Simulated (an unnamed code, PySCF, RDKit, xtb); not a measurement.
# Si2H3SO: from the formula to a structure, part 2 of 2

Only the formula Si2H3SO is given (odd number of electrons). Aim: find the structure of lowest free energy at 298.15 K, then its properties.

xtb, the unnamed code and PySCF; isolated molecules. The steps go on from the part before.

## (11) c280a at CCSD(T)/def2-SVP

Contents of input.yaml:

```yaml
crystal:
  periodic: [false, false, false]
  atoms:
    - {symbol: O, position_ang: [-1.448403, -1.268055, -0.594736]}
    - {symbol: S, position_ang: [1.670759, -0.623684, -1.110326]}
    - {symbol: Si, position_ang: [-2.552541, -0.225759, -1.322713]}
    - {symbol: Si, position_ang: [0.138508, -1.614866, -0.373508]}
    - {symbol: H, position_ang: [-3.397325, -1.026853, -2.250102]}
    - {symbol: H, position_ang: [-3.392698, 0.373281, -0.250075]}
    - {symbol: H, position_ang: [-1.818773, 0.835668, -2.067544]}
basis:
  gaussian: {orbitals: def2-SVP}
scf: {omitted_lower_state_checks: [cluster_reference]}
magnetization: {spin_polarized: true, initial_magnetization: 1}
correlation: {method: ccsd_t, frozen_orbitals: {S: 5, O: 1, Si: 5, H: 0}}
```

Command:

```bash
dft run input.yaml --threads 2 --pin off --max-ram 4350MiB --events-out events.jsonl --progress --plain --runs-dir runs
```

Standard output (excerpt; [...] marks lines left out):

```text
Warning: RAYON_NUM_THREADS=2 ignored (pool sized by the plan → 2); use --threads N
Functional definition: HF
  name "HF"
[...]
770 factors; integrals over basis functions are off by at most 1.2e-3 eV
[...]
mean field -28618.28142843 eV, -1051.7024443271 hartree, gradient 2.0e-6 eV, S^2 0.769218; 2 other end points of the search recorded, 0 dependent functions left out
16 core orbitals not correlated: weight in the atoms' cores, before any rotation towards them, 1.000 or more for the frozen orbitals, at most 0.000 for the correlated occupied ones
reference -28618.28142843 eV, -1051.7024443271 hartree; 12, 11 occupied and 55, 56 virtual orbitals, 770 factors
second order -12.92893392 eV of doubles, -0.00000000 eV of singles
cycle   1  -13.46660502 eV  change   -5.4e-1 eV  update   1.1e-1
[...]
cycle  13  -14.05103739 eV  change   -1.6e-5 eV  update   1.9e-5
perturbative correction -0.46267793 eV, -0.0170031003 hartree
Total energy: -28632.79514375 eV, -1052.2358135273 hartree
Checks for a lower state left out: cluster_reference
```

It took 8.1 s on 2 threads of Arm Neoverse V1, shared host.

## (12) The ranking

Energies in kcal/mol from c720a; G adds the thermal terms to the CCSD(T)/def2-SVP + MP2/def2-TZVPP - MP2/def2-SVP energy. The columns left of the relaxed level are at the tight-binding geometries.

```tsv
label	SMILES	spin	GFN2-xTB	HF/STO-3G	r2SCAN-D4/def2-SVP	PBE0-D3(BJ)/def2-SVP	HF/def2-SVP	MP2/def2-SVP	CCSD(T)/def2-SVP + MP2/def2-TZVPP - MP2/def2-SVP	G	share at equilibrium	T1
c720a	[O]1[SiH][S][SiH2]1 ‡	doublet	0.0	0.0	0.0	0.0	0.0	0.0	0.0	0.0	100.0 %	0.016
c280a	[SiH3]O[Si]=S	doublet	-2.9	27.5	10.6	14.9	10.0	11.4	13.1	11.4	< 0.1 %	0.022
c501a	[SiH2]O[SiH]=S	doublet	1.2	53.2	19.8	21.8	15.9	18.2	21.6	18.9	< 0.1 %	0.018
```

‡ marks the bonded skeleton alone, with all bonds drawn single: no Lewis structure was assigned that passes a check against the bond lengths.

Lowest found: c720a, `[O]1[SiH][S][SiH2]1` ‡, a doublet of point group C1. Bond lengths: O1–Si3 1.697 Å, S2–Si3 2.176 Å, O1–Si4 1.687 Å, S2–Si4 2.165 Å, Si3–H5 1.506 Å, Si4–H6 1.488 Å, Si4–H7 1.487 Å. Some angles: O1–Si3–S2 93.2°, Si3–O1–Si4 99.7°, Si3–S2–Si4 73.2°, O1–Si4–S2 93.9°, O1–Si3–H5 110.6°, S2–Si3–H5 113.8°, O1–Si4–H6 111.8°, O1–Si4–H7 112.6°, S2–Si4–H6 113.1°, S2–Si4–H7 114.0°.

```xyz
7

O    -0.5865   -1.0197   -1.5602
S    -2.8544    0.6541   -1.2722
Si   -1.6225   -0.3754   -2.7404
Si   -1.2881   -0.3600   -0.1752
H    -2.3422   -1.4779   -3.4717
H    -1.8036   -1.4138    0.7396
H    -0.3680    0.5560    0.5495
```

‡ marks the bonded skeleton alone, with all bonds drawn single: no Lewis structure was assigned that passes a check against the bond lengths.

## (13) Density, orbitals and dipole (PBE0/def2-TZVPD)

Contents of input.yaml:

```yaml
crystal:
  periodic: [false, false, false]
  atoms:
    - {symbol: O, position_ang: [-0.586473, -1.019688, -1.560199]}
    - {symbol: S, position_ang: [-2.854440, 0.654103, -1.272215]}
    - {symbol: Si, position_ang: [-1.622456, -0.375429, -2.740401]}
    - {symbol: Si, position_ang: [-1.288091, -0.359967, -0.175192]}
    - {symbol: H, position_ang: [-2.342156, -1.477931, -3.471661]}
    - {symbol: H, position_ang: [-1.803624, -1.413791, 0.739626]}
    - {symbol: H, position_ang: [-0.368018, 0.556046, 0.549458]}
basis:
  gaussian:
    orbitals: def2-TZVPD
magnetization:
  spin_polarized: true
  initial_magnetization: 1
hamiltonian:
  xc: pbe0
output: {forces: true, orbitals: {seedname: orbitals}}
```

Command:

```bash
dft run input.yaml --threads 2 --pin off --max-ram 4350MiB --events-out events.jsonl --progress --plain --runs-dir runs
```

Standard output (excerpt; [...] marks lines left out):

```text
Warning: RAYON_NUM_THREADS=2 ignored (pool sized by the plan → 2); use --threads N
[... 2 set-up lines as earlier in the session ...]
[...]
1244 factors; their error is unknown
[...]
mean field -28677.87015272 eV, -1053.8922895538 hartree, gradient 4.5e-5 eV, S^2 0.753210; 0 other end points of the search recorded, 0 dependent functions left out
[...]
reference -28677.87019445 eV, -1053.8922910874 hartree; 28, 27 occupied and 171, 172 virtual orbitals, 1244 factors
Total energy: -28677.87019445 eV, -1053.8922910874 hartree
Atom 0 at    -0.586473    -1.019688    -1.560199 Å, force    -0.550644     0.406707     0.070977 eV/Å
Atom 1 at    -2.854440     0.654103    -1.272215 Å, force     0.233553    -0.172920    -0.037959 eV/Å
Atom 2 at    -1.622456    -0.375429    -2.740401 Å, force     0.202631    -0.183857     0.681097 eV/Å
Atom 3 at    -1.288091    -0.359967    -0.175192 Å, force     0.077381    -0.125743    -0.630099 eV/Å
Atom 4 at    -2.342156    -1.477931    -3.471661 Å, force     0.053881     0.074555     0.057207 eV/Å
Atom 5 at    -1.803624    -1.413791     0.739626 Å, force     0.048707     0.080000    -0.079985 eV/Å
Atom 6 at    -0.368018     0.556046     0.549458 Å, force    -0.065509    -0.078743    -0.061239 eV/Å
Dipole moment:     0.032733    -0.047327     0.053226 e Å
```

Wall time 10 s (2 threads of Arm Neoverse V1, shared host); peak memory 0.68 GiB.

## (14) Frequencies after a tight-binding relaxation (GFN2-xTB)

Contents of start.xyz:

```xyz
7
c720a
O     -0.586473    -1.019688    -1.560199
S     -2.854440     0.654103    -1.272215
Si    -1.622456    -0.375429    -2.740401
Si    -1.288091    -0.359967    -0.175192
H     -2.342156    -1.477931    -3.471661
H     -1.803624    -1.413791     0.739626
H     -0.368018     0.556046     0.549458
```

Command:

```bash
xtb start.xyz --gfn 2 --ohess tight --uhf 1
```

Standard output (excerpt; [...] marks lines left out):

```text
* xtb version 6.7.1
[...]
          :  # basis functions                  37          :
[...]
          :  # electrons                        23          :
[...]
          :  Hamiltonian                  GFN2-xTB          :
[...]
          :  net charge                          0          :
          :  unpaired electrons                  1          :
[...]
   *** convergence criteria satisfied after 15 iterations ***
[...]
   *** GEOMETRY OPTIMIZATION CONVERGED AFTER 8 ITERATIONS ***
[...]
   *** convergence criteria satisfied after 3 iterations ***
[...]
         ::                     SUMMARY                     ::
         :::::::::::::::::::::::::::::::::::::::::::::::::::::
         :: total energy             -12.373725644580 Eh    ::
         :: gradient norm              0.000386478305 Eh/a0 ::
         :: HOMO-LUMO gap              2.490899010927 eV    ::
         ::.................................................::
         :: SCC energy               -12.438965824645 Eh    ::
         :: -> isotropic ES            0.064024630494 Eh    ::
         :: -> anisotropic ES         -0.006744955424 Eh    ::
         :: -> anisotropic XC         -0.003894282133 Eh    ::
         :: -> dispersion             -0.005706764378 Eh    ::
         :: repulsion energy           0.065240180065 Eh    ::
         :: add. restraining           0.000000000000 Eh    ::
         :: total charge               0.000000000000 e     ::
         :::::::::::::::::::::::::::::::::::::::::::::::::::::
[...]
        12        1.0000           -0.3249841              -8.8433 (HOMO)
        13                         -0.2334455              -6.3524 (LUMO)
[...]
     #   Z          covCN         q      C6AA      α(0)
     1   8          1.542    -0.502    23.009     6.471
     2  16          1.748    -0.440   160.616    21.332
     3  14          3.226     0.516   133.751    24.106
     4  14          4.154     0.586    94.601    18.598
     5   1          0.920    -0.021     3.447     2.904
     6   1          0.923    -0.069     4.591     3.351
     7   1          0.923    -0.071     4.651     3.373
[...]
          | TOTAL ENERGY              -12.373725644590 Eh   |
          | TOTAL ENTHALPY            -12.336352759885 Eh   |
          | TOTAL FREE ENERGY         -12.372121679672 Eh   |
          | GRADIENT NORM               0.000386738297 Eh/α |
[...]
```

## (15) Electronic excitations (TD-PBE0/def2-SVPD)

Contents of input.py:

```python
from pyscf import gto, dft, tdscf

system = gto.M(
    atom='''
O       -0.586473      -1.019688      -1.560199
S       -2.854440       0.654103      -1.272215
Si      -1.622456      -0.375429      -2.740401
Si      -1.288091      -0.359967      -0.175192
H       -2.342156      -1.477931      -3.471661
H       -1.803624      -1.413791       0.739626
H       -0.368018       0.556046       0.549458
''',
    verbose=3,
    spin=1,
    max_memory=3100,
    charge=0,
    basis='def2-svpd',
)

ks = dft.UKS(system)
ks.xc = 'pbe0'
ks = ks.density_fit(auxbasis='def2-universal-jkfit')
ks.max_cycle = 100
ks.grids.level = 2
ks.kernel()
if not ks.converged:
    ks = ks.newton().run(ks.mo_coeff, ks.mo_occ)

energy = ks.e_tot
print('E = %.10f Eh' % energy)

td = tdscf.TDA(ks)
td.nstates = 5
td.kernel()
td.analyze()
roots = td.e * 27.211386
osc = td.oscillator_strength()
print('state   eV      nm      f')
for i, (w, f) in enumerate(zip(roots, osc), 1):
    print('%3d %9.4f %8.1f %9.5f' % (i, w, 1239.842 / w, f))
```

Command:

```bash
OMP_NUM_THREADS=2 python input.py
```

Standard output:

```text
WARN: HOMO -0.177194753756039 >= LUMO -0.177194753756039

converged SCF energy = -1053.46204805892  <S^2> = 0.75282796  2S+1 = 2.002826
E = -1053.4620480589 Eh
Excitation energies (eV)
[3.60459499 3.73357752 4.64765212 4.7177783  5.05325698]

** Excitation energies and oscillator strengths **
state   eV      nm      f
  1    3.6046    344.0   0.00455
  2    3.7336    332.1   0.02664
  3    4.6477    266.8   0.00087
  4    4.7178    262.8   0.02543
  5    5.0533    245.4   0.00297
```

The roots found:

```tsv
excited state	energy (eV)	strength
1	3.605	0.0046
2	3.734	0.0266
3	4.648	0.0009
4	4.718	0.0254
5	5.053	0.0030
```

## (16) The cation at the same geometry (PBE0/def2-TZVPD)

Changes to input.yaml since step 13:

```diff
@@ -13,7 +13,4 @@
     orbitals: def2-TZVPD
-magnetization:
-  spin_polarized: true
-  initial_magnetization: 1
+total_charge: 1
 hamiltonian:
-  xc: pbe0
-output: {forces: true, orbitals: {seedname: orbitals}}
+  xc: {name: PBE0}
```

Command:

```bash
dft run input.yaml --threads 2 --pin off --max-ram 4350MiB --events-out events.jsonl --progress --plain --runs-dir runs
```

Standard output:

```text
Warning: RAYON_NUM_THREADS=2 ignored (pool sized by the plan → 2); use --threads N
[... 2 set-up lines as earlier in the session ...]
  parameter a = 0.25
  parameter kappa = 0.804
  parameter beta = 0.06672455060314922
  exchange = (1 - a)*pbe_x(kappa = kappa, mu = beta*pi^2/3) + a*exact_x
  correlation = pbe_c(beta = beta)
1244 factors; their error is unknown
mean field evaluation 1: about -28656.3926 eV, gradient 8.5e1 eV
mean field evaluation 2: about -28549.9024 eV, gradient 2.0e2 eV
mean field evaluation 4: about -28668.2485 eV, gradient 2.1e1 eV
mean field evaluation 8: about -28669.4960 eV, gradient 1.4e-1 eV
mean field evaluation 16: about -28669.5390 eV, gradient 1.2e-4 eV
mean field -28669.53895105 eV, -1053.5861235395 hartree, gradient 2.7e-5 eV, S^2 0.000000; 0 other end points of the search recorded, 0 dependent functions left out
reference -28669.53898986 eV, -1053.5861249659 hartree; 27, 27 occupied and 172, 172 virtual orbitals, 1244 factors
Total energy: -28669.53898986 eV, -1053.5861249659 hartree
```

It took 4.5 s on 2 threads of Arm Neoverse V1, shared host.

Difference from the parent: 8.33 eV. Only this spin of the product was run; a higher spin can lie lower.

## (17) The anion at the same geometry (PBE0/def2-TZVPD)

Changes to input.yaml since step 16:

```diff
@@ -13,4 +13,6 @@
     orbitals: def2-TZVPD
-total_charge: 1
+total_charge: -1
 hamiltonian:
   xc: {name: PBE0}
+scf:
+  lower_state_search: off
```

Command:

```bash
dft run input.yaml --threads 2 --pin off --max-ram 4350MiB --events-out events.jsonl --progress --plain --runs-dir runs
```

Standard output (excerpt; [...] marks lines left out):

```text
Warning: RAYON_NUM_THREADS=2 ignored (pool sized by the plan → 2); use --threads N
[... 2 set-up lines as earlier in the session ...]
[...]
1244 factors; their error is unknown
[...]
mean field -28678.91993944 eV, -1053.9308685043 hartree, gradient 1.2e-6 eV, S^2 0.000000; 0 other end points of the search recorded, 0 dependent functions left out
reference -28678.91998197 eV, -1053.9308700673 hartree; 28, 28 occupied and 171, 171 virtual orbitals, 1244 factors
Total energy: -28678.91998197 eV, -1053.9308700673 hartree
Checks for a lower state left out: stability, starts, cluster_reference, orbital_swaps, neighbouring_geometries, increment
```

It took 3 s on 2 threads of Arm Neoverse V1, shared host.

Parent less the species with the added electron: 1.05 eV.

## (18) The quartet at the same geometry (PBE0/def2-TZVPD)

Changes to input.yaml since step 17:

```diff
@@ -13,6 +13,6 @@
     orbitals: def2-TZVPD
-total_charge: -1
+magnetization:
+  spin_polarized: true
+  initial_magnetization: 3
 hamiltonian:
   xc: {name: PBE0}
-scf:
-  lower_state_search: off
```

Command:

```bash
dft run input.yaml --threads 2 --pin off --max-ram 4350MiB --events-out events.jsonl --progress --plain --runs-dir runs
```

Standard output (excerpt; [...] marks lines left out):

```text
Warning: RAYON_NUM_THREADS=2 ignored (pool sized by the plan → 2); use --threads N
[... 7 set-up lines as earlier in the session ...]
1244 factors; their error is unknown
mean field evaluation 1: about -28666.0296 eV, gradient 4.2e1 eV
mean field evaluation 2: about -28598.1883 eV, gradient 1.2e2 eV
mean field evaluation 4: about -28672.5833 eV, gradient 4.8e0 eV
mean field evaluation 8: about -28672.7325 eV, gradient 2.4e-1 eV
mean field evaluation 16: about -28672.7781 eV, gradient 3.0e-3 eV
mean field evaluation 32: about -28672.6329 eV, gradient 1.3e0 eV
mean field -28672.77814653 eV, -1053.7051617780 hartree, gradient 3.4e-5 eV, S^2 3.759019; 4 other end points of the search recorded, 0 dependent functions left out
reference -28672.77819291 eV, -1053.7051634823 hartree; 29, 26 occupied and 170, 173 virtual orbitals, 1244 factors
Total energy: -28672.77819291 eV, -1053.7051634823 hartree
```

Wall time 17 s (2 threads of Arm Neoverse V1, shared host); peak memory 0.69 GiB.

It lies 5.09 eV above the doublet.

## (19) Stability of the SCF solution (PBE0/def2-SVP)

Contents of input.py:

```python
from pyscf import gto, dft

mol = gto.Mole()
mol.atom = [
    ('O', (-0.586473, -1.019688, -1.560199)),
    ('S', (-2.854440, 0.654103, -1.272215)),
    ('Si', (-1.622456, -0.375429, -2.740401)),
    ('Si', (-1.288091, -0.359967, -0.175192)),
    ('H', (-2.342156, -1.477931, -3.471661)),
    ('H', (-1.803624, -1.413791, 0.739626)),
    ('H', (-0.368018, 0.556046, 0.549458)),
]
mol.spin = 1
mol.verbose = 3
mol.basis = 'def2-svp'
mol.max_memory = 3100
mol.build()

mf = dft.UKS(mol, xc='pbe0')
mf = mf.density_fit(auxbasis='def2-universal-jkfit')
mf.max_cycle = 100
mf.grids.level = 3
mf.kernel()
if not mf.converged:
    mf = mf.newton().run(mf.mo_coeff, mf.mo_occ)

e_tot = mf.e_tot
print(f'total energy: {e_tot:.8f} hartree')
mo_i, mo_e, stable_i, stable_e = mf.stability(internal=True, external=True, return_status=True)
print('stable: internal', stable_i, 'external', stable_e)
```

Command:

```bash
OMP_NUM_THREADS=2 python input.py
```

Standard output:

```text
WARN: HOMO -0.176652317634901 >= LUMO -0.1766523176349

converged SCF energy = -1053.44431773274  <S^2> = 0.75225412  2S+1 = 2.0022528
total energy: -1053.44431773 hartree
<class 'pyscf.df.df_jk.DFUKS'> wavefunction is stable in the internal stability analysis
<class 'pyscf.df.df_jk.DFUKS'> wavefunction is stable in the real -> complex stability analysis
<class 'pyscf.df.df_jk.DFUKS'> wavefunction has an UHF/UKS -> GHF/GKS instability
stable: internal True external False
```

The stability test raises a flag; for an open shell a flag towards a general spinor solution can be the free rotation of the spin.

## (20) Outcome

What follows sums up all 2 parts.

```
                                                       quantity                                                                      value
                                         lowest structure found                                         [O]1[SiH][S][SiH2]1 ‡, doublet, C1
                                                  next finalist                          [SiH3]O[Si]=S, doublet, 11.4 kcal/mol higher in G
                      share at equilibrium, among the finalists                                                                    100.0 %
                                                         funnel  119 starts, 80 minima at GFN2-xTB, 12 screening runs, 3 relaxed, 3 ranked
harmonic wavenumbers, lowest and highest (PBE0-D3(BJ)/def2-SVP)                                                          161 and 2271 cm⁻¹
                            rotational constants, same geometry                                                0.157, 0.1501, 0.08003 cm⁻¹
                                dipole moment (PBE0/def2-TZVPD)                                                                     0.38 D
           HOMO energy (highest over α and β) (PBE0/def2-TZVPD)                                                                   -6.28 eV
            LUMO energy (lowest over α and β) (PBE0/def2-TZVPD)                                                                   -2.73 eV
                          lowest excitation (TD-PBE0/def2-SVPD)                                                        3.60 eV (f = 0.005)
                   strongest of the states computed, same level                                                        3.73 eV (f = 0.027)
             vertical ionisation energy (to the singlet cation)                                                                    8.33 eV
                                     vertical electron affinity                                                                    1.05 eV
                                  vertical quartet less doublet                                                                   +5.09 eV
```

In words: The search ends on `[O]1[SiH][S][SiH2]1` ‡. Among the finalists first place is clear (11.4 kcal/mol); structures outside the list aren't covered. HF/STO-3G, r2SCAN-D4/def2-SVP, PBE0-D3(BJ)/def2-SVP, HF/def2-SVP and MP2/def2-SVP already put its bonding pattern lowest among the structures in one piece; GFN2-xTB favours the doublet [SiH3]O[Si]=S. The stability test raises a flag; for an open shell a flag towards a general spinor solution can be the free rotation of the spin. The search is not exhaustive (a finite list of starts, one conformer a finalist), so a lower isomer can't be ruled out. Patterns outside the rules of the enumeration were met only by chance.

‡ marks the bonded skeleton alone, with all bonds drawn single: no Lewis structure was assigned that passes a check against the bond lengths.
